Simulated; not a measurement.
# As3S2: a trial structure relaxed, part 3 of 3

Aim: relax As3S2 from this start, anti-A-type sesquioxide type (P-3m1, No. 164), and see where it ends.

DFT PBE, scalar-relativistic, plane waves, PAW. The steps go on from the part before.

**5. Second relaxation, mesh chosen anew**

The input, input.yaml:

```yaml
crystal:
  lattice:
    - [4.9460736683, 0.0, 0.0]
    - [-2.4730368341, 4.2834254457, 0.0]
    - [0.0, 0.0, 5.9498130663]
  atoms:
    - { symbol: As, position: [0.0, 0.0, 0.0] }
    - { symbol: As, position: [0.3333333333, 0.6666666667, 0.8106022264] }
    - { symbol: As, position: [0.6666666667, 0.3333333333, 0.1893977736] }
    - { symbol: S, position: [0.3333333333, 0.6666666667, 0.1790712285] }
    - { symbol: S, position: [0.6666666667, 0.3333333333, 0.8209287715] }
basis:
  ecutwfc: 420
kpoints:
  mp_grid: { grid: [12, 12, 6] }
hamiltonian:
  xc: pbe
scf:
  occupations: { method: gaussian, width: 0.1 }
output:
  forces: true
  stress: true
  eigenvalues: true
relax:
  adjacent_minimum: "off"
  f_tol: 0.01
  max_steps: 80
  cell: { stress_tol: 0.05 }
```

On the command line:

```bash
$ dft run input.yaml --threads 1 --pin off --max-ram 2560MiB --backend cpu --events-out ev --progress --plain --runs-dir out
```

What it wrote (excerpt; [...] marks lines left out):

```text
Warning: RAYON_NUM_THREADS=1 ignored (pool sized by the plan → 1); use --threads N
[...]
Pseudopotentials: kind: paw
Pseudopotential: As, paw, valence charge 15, recommended cutoff 420 eV (normal), As.paw
Pseudopotential: S, paw, valence charge 6, recommended cutoff 420 eV (normal), S.paw
Functional definition: PBE
[...]
Crystal: 5 atoms, lattice volume = 126.054 Å³
[...]
    - [4.946073668278588, -2.886738965780083e-11, 0.0]
    - [-2.4730368341142936, 4.283425445732977, 0.0]
    - [0.0, 0.0, 5.9498130663]
  atoms:
    - { symbol: As, position: [0.0, 0.0, 0.0] }
    - { symbol: As, position: [0.33333333333333326, 0.6666666666666666, 0.8106022263999998] }
    - { symbol: As, position: [0.6666666666666667, 0.3333333333333333, 0.18939777359999996] }
    - { symbol: S, position: [0.33333333333333326, 0.6666666666666666, 0.17907122849999998] }
    - { symbol: S, position: [0.6666666666666667, 0.3333333333333333, 0.8209287714999998] }
```

Wall time 66 s (1 thread of Arm Neoverse V1, shared host); peak memory 0.58 GiB.

Relaxation path:

```csv
step,energy from step 1 (eV/cell),largest force component (eV/Å),pressure (GPa),volume (Å³)
1,0.0000,0.0011,0.00,126.05
2,0.0000,0.0012,0.00,126.05
```

Step 1 is the start. Step 2 repeats the geometry before it on a plane-wave basis chosen anew for that cell, so its energy need not be comparable with the rows above.

|  | before | after | change |
| --- | --- | --- | --- |
| a (Å) | 4.946 | 4.946 | 0.0 % |
| b (Å) | 4.946 | 4.946 | 0.0 % |
| c (Å) | 5.950 | 5.950 | 0.0 % |
| volume (Å³/atom) | 25.21 | 25.21 | 0.0 % |
| shortest distance (Å) | 2.192 | 2.192 | 0.0 % |
| space group (0.01 Å) | P-3m1 | P-3m1 | same |

The run keeps the 12 symmetry operations of the start, so it could not have lowered the symmetry.

**6. Results**

What follows sums up all 3 parts. Changes of volume or cell count from the first structure of part 1.

Formation energies count from the elements, computed with the same settings in runs not shown here.

```
                          quantity                                                                       value
                              cell  a = 4.946 Å, b = 4.946 Å, c = 5.950 Å, α = 90.00°, β = 90.00°, γ = 120.00°
                       space group                                                             P-3m1 (No. 164)
                            volume                                                               25.21 Å³/atom
                   gap on the mesh                                                                none (metal)
formation energy from the elements                                                              +0.404 eV/atom
```

In words: The space group stayed P-3m1, and from the first guess the volume went from 20.43 to 25.21 Å³/atom. The formation energy of +0.40 eV/atom is positive, so the elements lie lower than this structure; another structure of the compound can lie lower. Spin polarisation is off in the runs that give these values; a magnetic solution could lie lower. Layers here are held mostly by dispersion, which this level lacks, so their spacing and the stiffness across them are unreliable there.
